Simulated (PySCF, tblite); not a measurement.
# C₃H₁₂BNSi: geometry, infrared bands and NMR shifts

What infrared bands and NMR shifts should C₃H₁₂BNSi (`CC1(C)[NH2+][BH2-][SiH2]1`) show?

Programs: tblite 0.8.0 and PySCF 2.14.0, with density-fitted response routines of our own. Each step states its level of theory. These are calculated values for one molecule in the gas phase, unless marked as measured. Atoms count from 0, in the outputs and in this text.

## (1) The starting structure

18 atoms, charge 0, multiplicity 1; geometry from: force field or distance geometry start.

Bonds of the start (Å): C0–C1 1.50, C1–C2 1.49, C1–N3 1.46, N3–B4 1.51, B4–Si5 1.97, Si5–C1 1.84, C0–H6 1.13, C0–H7 1.13, C0–H8 1.12, C2–H9 1.12, C2–H10 1.10, C2–H11 1.13, N3–H12 1.06, N3–H13 1.04, B4–H14 1.18, B4–H15 1.18, Si5–H16 1.48, Si5–H17 1.45.

## (2) Optimising the geometry with GFN2-xTB

The job: settings as JSON, then the geometry in Å.

```
{"job": {"kind": "relax", "xc": "GFN2-xTB", "basis": "xTB"}, "charge": 0, "multiplicity": 1}
C     -1.263900     1.125400     0.681400
C     -0.360300     0.122600     0.024800
C     -1.136500    -0.849400    -0.795300
N      0.562300    -0.523200     0.957700
B      1.635800    -0.874800    -0.041200
Si     1.125400     0.887800    -0.746300
H     -2.322400     0.776600     0.526000
H     -1.048500     1.256900     1.778100
H     -1.129500     2.093900     0.138200
H     -1.348200    -0.446600    -1.814900
H     -0.674700    -1.843800    -0.908600
H     -2.106200    -1.039300    -0.247200
H      0.917800     0.195100     1.645000
H      0.136900    -1.307300     1.487100
H      1.359500    -1.684500    -0.860400
H      2.752400    -0.875200     0.337700
H      1.755200     1.980500     0.019000
H      1.136100     1.011600    -2.192800
```

On the command line:

```
OMP_NUM_THREADS=1 python probes_run.py task.json out
```

The driver reads the jobs from task.json and runs them one after another.

Standard output:

```text
step      E/eV     max force
  0    -499.43205    3.438
  1    -499.89588    1.842
  2    -500.16325    1.152
  3    -500.33234    0.869
  4    -500.45384    0.973
  5    -500.53607    0.765
  6    -500.60322    0.624
  7    -500.66587    0.481
  8    -500.70552    0.506
  9    -500.73862    0.463
 10    -500.76622    0.357
 11    -500.78229    0.350
 12    -500.79286    0.310
 13    -500.80154    0.263
 14    -500.81083    0.237
 15    -500.82162    0.291
 16    -500.83246    0.289
 17    -500.84204    0.306
 18    -500.85054    0.214
 19    -500.85836    0.257
 20    -500.86713    0.269
 21    -500.87822    0.350
 22    -500.89154    0.377
 23    -500.90556    0.332
 24    -500.91836    0.239
 25    -500.92885    0.201
 26    -500.93768    0.226
 27    -500.94649    0.239
 28    -500.95448    0.192
 29    -500.96102    0.208
 30    -500.96785    0.214
 31    -500.97616    0.275
 32    -500.98434    0.288
 33    -500.99006    0.170
 34    -500.99512    0.193
 35    -500.99986    0.191
 36    -501.00933    0.296
 37    -501.01657    0.308
 38    -501.02416    0.185
 39    -501.02882    0.173
 40    -501.03300    0.182
 41    -501.03651    0.182
 42    -501.03958    0.138
 43    -501.04230    0.114
 44    -501.04469    0.118
 45    -501.04670    0.117
 46    -501.04916    0.131
 47    -501.05090    0.084
 48    -501.05258    0.097
 49    -501.05463    0.104
 50    -501.05753    0.168
 51    -501.06075    0.169
 52    -501.06326    0.101
 53    -501.06486    0.116
 54    -501.06611    0.118
 55    -501.06775    0.107
 56    -501.06986    0.093
 57    -501.07105    0.085
 58    -501.07195    0.082
 59    -501.07306    0.076
 60    -501.07417    0.077
 61    -501.07523    0.091
 62    -501.07616    0.095
 63    -501.07710    0.099
 64    -501.07812    0.076
 65    -501.07920    0.076
 66    -501.08003    0.079
 67    -501.08072    0.089
 68    -501.08123    0.066
 69    -501.08189    0.053
 70    -501.08238    0.068
 71    -501.08317    0.064
 72    -501.08364    0.042
 73    -501.08393    0.048
 74    -501.08412    0.049
 75    -501.08435    0.042
 76    -501.08453    0.039
 77    -501.08464    0.026
 78    -501.08469    0.015
 79    -501.08472    0.018
 80    -501.08476    0.022
 81    -501.08479    0.017
 82    -501.08482    0.013
 83    -501.08484    0.011
 84    -501.08486    0.010
```

Hardware: 1 thread of Arm Neoverse N1, shared host.

Relaxation path: (not every step is listed)

```tsv
step	energy from step 0 (eV)	largest force (eV/Å)
0	0.0000	3.4383
1	-0.4638	1.8419
2	-0.7312	1.1519
3	-0.9003	0.8685
4	-1.0218	0.9726
5	-1.1040	0.7651
6	-1.1712	0.6238
7	-1.2338	0.4808
8	-1.2735	0.5056
15	-1.3896	0.2915
22	-1.4595	0.3769
29	-1.5290	0.2084
36	-1.5773	0.2957
43	-1.6103	0.1137
50	-1.6255	0.1677
57	-1.6390	0.0854
64	-1.6461	0.0763
71	-1.6511	0.0640
78	-1.6526	0.0147
79	-1.6527	0.0184
80	-1.6527	0.0217
81	-1.6527	0.0170
82	-1.6528	0.0130
83	-1.6528	0.0110
84	-1.6528	0.0097
```

Close pairs (by a distance rule), those that changed most:

```tsv
bond	before (Å)	after (Å)	change (Å)
N3–B4	1.508	1.647	+0.139
C1–Si5	1.840	1.954	+0.113
N3–H12	1.056	1.016	-0.040
C0–H7	1.125	1.090	-0.036
C2–H11	1.130	1.094	-0.036
C1–N3	1.462	1.498	+0.035
C0–H8	1.119	1.087	-0.031
C0–H6	1.125	1.094	-0.031
```

The next job starts from the end point, and lists it.

## (3) Harmonic vibrations with GFN2-xTB

The job: settings as JSON, then the geometry in Å.

```
{"job": {"kind": "ir", "xc": "GFN2-xTB", "basis": "xTB"}, "charge": 0, "multiplicity": 1}
C     -1.136342     1.180928     0.763731
C     -0.334308     0.163897    -0.026925
C     -1.243147    -0.668860    -0.909744
N      0.393274    -0.758455     0.902333
B      1.866855    -0.822465     0.168856
Si     1.308376     0.739242    -0.914511
H     -1.914639     0.709071     1.370599
H     -0.485795     1.757851     1.420255
H     -1.615755     1.877917     0.080870
H     -1.702868    -0.038442    -1.666430
H     -0.672431    -1.441697    -1.420404
H     -2.042302    -1.145809    -0.333962
H      0.489746    -0.328104     1.817287
H     -0.076848    -1.653471     1.026964
H      1.949520    -1.861155    -0.408647
H      2.714938    -0.700895     0.995718
H      1.476382     2.154206    -0.522203
H      1.016584     0.842558    -2.355443
```

Standard output:

```text
mode    cm-1     km/mol
  1      78.4     10.56
  2     209.5      0.08
  3     220.5      0.14
  4     244.8      0.39
  5     299.3      2.52
  6     350.9     10.29
  7     364.7     16.34
  8     380.7      8.81
  9     464.0      4.13
 10     546.3     25.68
 11     578.6     12.71
 12     626.6     21.81
 13     656.7    146.20
 14     682.1     97.39
 15     699.8     39.94
 16     746.9     10.90
 17     858.2    301.88
 18     889.0     39.59
 19     950.6     19.07
 20     967.3     14.52
 21     973.4      4.20
 22    1003.4     16.23
 23    1026.6     41.69
 24    1048.0     42.64
 25    1125.6     58.69
 26    1159.7     34.86
 27    1223.9     39.47
 28    1234.9     44.29
 29    1252.4      7.77
 30    1408.8      4.20
 31    1422.0      1.54
 32    1494.4      7.76
 33    1504.0      3.52
 34    1504.8     10.66
 35    1509.9     23.95
 36    1518.6      9.78
 37    2132.0    547.32
 38    2175.8    306.82
 39    2449.7    220.14
 40    2465.0    173.29
 41    2942.6     20.25
 42    2948.8    132.13
 43    3010.0     40.98
 44    3029.9     27.77
 45    3045.9      4.81
 46    3050.4     36.50
 47    3323.7      2.59
 48    3377.3      3.51
```

The strongest bands and the atoms that carry them (share of the mass-weighted mode):

```tsv
cm⁻¹	km/mol	atoms
657	146.2	H16 32 %, H17 27 %
682	97.4	B4 32 %, Si5 18 %, H16 12 %
858	301.9	H17 47 %, H16 46 %
2132	547.3	H16 85 %, H17 12 %
2176	306.8	H17 85 %, H16 12 %
2450	220.1	H14 55 %, H15 35 %
2465	173.3	H15 57 %, H14 38 %
2949	132.1	H6 76 %, H11 17 %
```

## (4) Nuclear shieldings: PBE0/pcSseg-1

Settings changed since step 3:

```diff
@@ -1,2 +1,2 @@
-{"job": {"kind": "ir", "xc": "GFN2-xTB", "basis": "xTB"}, "charge": 0, "multiplicity": 1}
+{"job": {"kind": "nmr", "xc": "PBE0", "basis": "pcSseg-1"}, "charge": 0, "multiplicity": 1}
 C     -1.136342     1.180928     0.763731
```

With the program's defaults for keys left out, this is: GIAO PBE0/pcSseg-1 NMR shielding, non-relativistic, gas phase.

Standard output:

```text
coarse grid: 14472 points
cycle   1  E = -490.1160673720  dE =  4.985e-01  |g| = 4.453e-01  |ddm| = 3.576e+00
cycle   2  E = -490.1204348127  dE = -4.367e-03  |g| = 4.431e-01  |ddm| = 9.614e-01
cycle   3  E = -490.1773091023  dE = -5.687e-02  |g| = 5.674e-02  |ddm| = 5.033e-01
cycle   4  E = -490.1780353076  dE = -7.262e-04  |g| = 2.693e-02  |ddm| = 9.826e-02
cycle   5  E = -490.1782082359  dE = -1.729e-04  |g| = 4.879e-03  |ddm| = 2.697e-02
cycle   6  E = -490.1782134036  dE = -5.168e-06  |g| = 1.270e-03  |ddm| = 5.722e-03
final grid: 132216 points
cycle   7  E = -490.2104824065  dE = -5.350e-05  |g| = 8.114e-03  |ddm| = 3.610e-02
cycle   8  E = -490.2104729761  dE =  9.430e-06  |g| = 1.008e-02  |ddm| = 1.767e-02
cycle   9  E = -490.2105001963  dE = -2.722e-05  |g| = 9.723e-04  |ddm| = 1.047e-02
cycle  10  E = -490.2105004154  dE = -2.191e-07  |g| = 2.588e-04  |ddm| = 1.204e-03
cycle  11  E = -490.2105004301  dE = -1.469e-08  |g| = 5.103e-05  |ddm| = 2.172e-04
cycle  12  E = -490.2105004306  dE = -4.845e-10  |g| = 2.609e-05  |ddm| = 7.182e-05
converged SCF energy = -490.2105004306

GIAO shielding tensors (ppm)
atom      isotropic    diamagn.    paramagn.     s11        s22        s33       span
  0 C      152.755     247.148     -94.393    135.616    139.330    183.320     47.704
  1 C      133.538     250.985    -117.447     95.075    129.160    176.379     81.304
  2 C      156.714     247.684     -90.970    132.843    153.448    183.850     51.007
  3 N      195.420     323.039    -127.619    153.909    198.886    233.465     79.556
  4 B      128.209     192.588     -64.379    104.682    119.181    160.764     56.081
  5 Si     397.276     881.482    -484.207    356.825    401.167    433.834     77.010
  6 H       30.690      30.878      -0.188     27.191     28.306     36.572      9.381
  7 H       30.087      31.372      -1.285     25.844     28.925     35.492      9.648
  8 H       30.324      30.466      -0.142     26.693     27.572     36.707     10.013
  9 H       30.311      30.757      -0.446     26.514     27.706     36.714     10.199
 10 H       29.528      31.150      -1.622     25.242     28.673     34.669      9.427
 11 H       30.838      31.138      -0.299     27.252     28.442     36.821      9.568
 12 H       28.972      33.917      -4.945     24.030     26.700     36.184     12.154
 13 H       29.211      33.447      -4.236     25.002     25.617     37.015     12.012
 14 H       28.694      29.678      -0.984     25.304     27.434     33.345      8.041
 15 H       28.911      29.451      -0.541     25.341     27.759     33.631      8.290
 16 H       27.757      30.792      -3.034     24.444     26.814     32.014      7.570
 17 H       27.840      30.472      -2.632     24.236     26.772     32.512      8.276
```

Run time: 43 s. Hardware: 1 thread of Arm Neoverse N1, shared host; peak memory 0.77 GiB.

Shifts follow as δ = σ(reference) − σ, with reference shieldings (ppm) from runs at the same level and on the same kind of geometry: ¹H TMS 31.72, ¹³C TMS 186.9, ²⁹Si TMS 349.2, ¹⁵N NH3 267.7, ¹¹B BF3·OEt2 100.1. The references are single molecules in the gas phase, so shifts against H2O, NH3, PH3, H3PO4 or CFCl3 are not on the usual liquid scales and can be off by tens of ppm. Atoms listed in one row are averaged.

```tsv
atoms	environment	σ (ppm)	δ (ppm)	δ scaled to CDCl3
C1	fully substituted sp3 carbon bonded to N and Si	133.5	53.4	50.2
C0, C2	methyl carbon	154.7	32.2	29.5
H16, H17	hydrogen on a silicon bonded to C, B, in a 4-membered ring	27.80	3.92	–
H14, H15	hydrogen on a boron bonded to N, Si, in a 4-membered ring	28.80	2.91	–
H12, H13	hydrogen on a donor nitrogen of a Lewis adduct	29.09	2.63	–
H6, H7, H8, H9, H10, H11	hydrogen on a methyl carbon	30.30	1.42	1.44
N3	donor nitrogen of a Lewis adduct	195.4	72.3	–
B4	boron bonded to N, Si, 2 H, in a 4-membered ring	128.2	-28.1	–
Si5	silicon bonded to C, B, 2 H, in a 4-membered ring	397.3	-48.1	–
```

The scaled column applies a straight-line fit of computed shieldings to shifts measured in CDCl3 (root-mean-square error 0.16 ppm for H, 1.9 ppm for C).

The run also stored atomic charges by several schemes (e):

```tsv
atoms	Mulliken	IAO	Hirshfeld	ESP fit
C0, C2	-0.16	-0.42	-0.12	-0.58
C1	-0.56	-0.09	-0.01	0.27
N3	-0.33	-0.29	-0.05	-0.36
B4	-0.29	-0.47	-0.11	-0.20
Si5	0.46	0.53	0.22	0.31
```

Mayer bond orders: C0–C1 1.03, C1–C2 1.02, C1–N3 0.84, N3–B4 0.62, B4–Si5 0.95, Si5–C1 0.78.

Ring of atoms C1, N3, B4, Si5: NICS(0) -1.3, NICS(1) -1.0, NICS(1)zz 4.0 ppm (means of both faces).

## (5) Summary of results

| quantity | value |
| --- | --- |
| strongest single infrared mode (GFN2-xTB) | 2132 cm⁻¹, 547 km/mol |
| zero-point energy (GFN2-xTB) | 93.2 kcal/mol |
| ¹³C shifts against TMS (PBE0/pcSseg-1, means over atoms taken as alike) | 53.4, 32.2 ppm |
| ¹H shifts against TMS (PBE0/pcSseg-1, means over atoms taken as alike) | 3.92, 2.91, 2.63, 1.42 ppm |
| ¹⁵N shifts against NH3 (PBE0/pcSseg-1) | 72.3 ppm |
| ¹¹B shifts against BF3·OEt2 (PBE0/pcSseg-1) | -28.1 ppm |
| ²⁹Si shifts against TMS (PBE0/pcSseg-1) | -48.1 ppm |

What this shows: Over 84 steps the energy fell by 1.653 eV; of the close pairs, N3–B4 changed most, 1.508 to 1.647 Å. All 48 modes are real, so the xTB geometry is a minimum. The strongest single mode, at 2132 cm⁻¹, moves mainly H16. GFN2-xTB is a fitted tight-binding method: band positions and strengths are rough. Its intensities can rank the bands wrongly. The most deshielded carbon is C1 (fully substituted sp3 carbon bonded to N and Si), at 53.4 ppm: deshielded by the electronegative neighbour.
